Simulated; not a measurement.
**B3LYP/def2-SVP run of C5H8 (1,1-dimethylallene)**

Aim: the electronic atomisation energy of C5H8 (1,1-dimethylallene) at B3LYP/def2-SVP, from 3 runs. 

The calculation is run with an electronic-structure code.

32 further runs of the same task are left out: 32 set aside as unsound or not needed.

## Step 1: Starting point

C5H8 has 13 atoms, charge 0, and is taken as a singlet. SMILES: `C=C=C(C)C`. The shape is that of a PBE0-D4/def2-TZVP optimisation.

Bond lengths: C1–C2 1.301 Å, C2–C3 1.304 Å, C3–C4 1.501 Å, C3–C5 1.501 Å, C1–H6 1.086 Å, C1–H7 1.086 Å, C4–H8 1.095 Å, C4–H9 1.089 Å, C4–H10 1.095 Å, C5–H11 1.095 Å, C5–H12 1.095 Å, C5–H13 1.089 Å. Some angles: C1–C2–C3 180.0°, C2–C3–C4 121.6°, C2–C3–C5 121.6°, C4–C3–C5 116.8°, C2–C1–H6 121.4°, C2–C1–H7 121.4°, C3–C4–H8 110.4°, C3–C4–H9 111.7°, C3–C4–H10 110.4°, C3–C5–H11 110.4°.

## Step 2: A single-point energy at B3LYP/def2-SVP

run.yaml reads:

```yaml
crystal:
  periodic: [false, false, false]
  atoms:
    - symbol: C
      position_ang: [-1.820820, 0.665170, -1.416290]
    - symbol: C
      position_ang: [-0.833910, 0.304840, -0.648500]
    - symbol: C
      position_ang: [0.155090, -0.056520, 0.120770]
    - symbol: C
      position_ang: [0.831080, 0.916070, 1.043000]
    - symbol: C
      position_ang: [0.672960, -1.465510, 0.126930]
    - symbol: H
      position_ang: [-2.851840, 0.603780, -1.080100]
    - symbol: H
      position_ang: [-1.649170, 1.040300, -2.421080]
    - symbol: H
      position_ang: [0.757220, 0.573430, 2.080400]
    - symbol: H
      position_ang: [0.391020, 1.910190, 0.974110]
    - symbol: H
      position_ang: [1.897460, 0.989890, 0.805400]
    - symbol: H
      position_ang: [0.590230, -1.898640, 1.129240]
    - symbol: H
      position_ang: [1.733980, -1.483800, -0.143160]
    - symbol: H
      position_ang: [0.126690, -2.099200, -0.570700]
basis:
  gaussian: {orbitals: def2-SVP}
accuracy: high
hamiltonian: {xc: {name: B3LYP}}
output: {orbitals: {seedname: orbitals}}
```

On the command line:

```console
$ dft run run.yaml --threads 1 --pin off --max-ram 3480MiB --events-out events.jsonl --progress --plain --runs-dir runs
```

The program printed:

```text
Warning: RAYON_NUM_THREADS=1 ignored (pool sized by the plan → 1); use --threads N
Functional definition: B3LYP
  name "B3LYP"
  parameter a0 = 0.2
  parameter ax = 0.72
  parameter ac = 0.81
  exchange = (1 - a0 - ax)*slater_x + ax*b88_x + a0*exact_x
  correlation = (1 - ac)*vwn_rpa_c + ac*lyp_c
2720 factors; integrals over basis functions are off by at most 8.7e-9 eV
mean field evaluation 1: about -5301.1485 eV, gradient 5.8e1 eV
mean field evaluation 2: about -5299.6201 eV, gradient 6.2e1 eV
mean field evaluation 4: about -5310.0684 eV, gradient 3.9e0 eV
mean field evaluation 8: about -5310.3540 eV, gradient 1.5e-1 eV
mean field evaluation 16: about -5310.3540 eV, gradient 1.7e-5 eV
mean field -5310.35401772 eV, -195.1519106641 hartree, gradient 2.7e-8 eV, S^2 0.000000; 0 other end points of the search recorded, 0 dependent functions left out
reference -5310.35406473 eV, -195.1519123917 hartree; 19, 19 occupied and 91, 91 virtual orbitals, 2720 factors
Total energy: -5310.35406473 eV, -195.1519123917 hartree
```

It took 3.9 s on 1 thread of AMD EPYC 9R45 (Zen 5), shared host; peak memory 0.44 GiB.

## Step 3: The C atom, same level

input.yaml reads:

```yaml
crystal:
  periodic: [false, false, false]
  atoms:
    - symbol: C
      position_ang: [0.000000, 0.000000, 0.000000]
basis:
  gaussian:
    orbitals: def2-SVP
magnetization:
  spin_polarized: true
  initial_magnetization: 2
accuracy: high
hamiltonian:
  xc: {name: B3LYP}
```

Run the same way, it converges to -37.81406 Eh (log not shown).

## Step 4: The H atom, same level

input.yaml reads:

```yaml
crystal:
  periodic: [false, false, false]
  atoms:
    - {symbol: H, position_ang: [0.000000, 0.000000, 0.000000]}
basis:
  gaussian:
    orbitals: def2-SVP
hamiltonian:
  xc: {name: B3LYP}
accuracy: high
magnetization:
  spin_polarized: true
  initial_magnetization: 1
```

Run the same way, it converges to -0.50126 Eh (log not shown).

## Step 5: Outcome

At B3LYP/def2-SVP:

```
                     quantity          value
       molecule: total energy  -195.15191 Eh
        molecule: HOMO energy       -6.58 eV
        molecule: LUMO energy        0.63 eV
      molecule: HOMO–LUMO gap        7.21 eV
         C atom: total energy   -37.81406 Eh
                 C atom: ⟨S²⟩          2.003
         H atom: total energy    -0.50126 Eh
                 H atom: ⟨S²⟩          0.750
electronic atomisation energy      56.369 eV
```

Taking the molecule apart into free atoms costs 56.37 eV (5439 kJ/mol), before zero-point energy and without spin-orbit coupling.
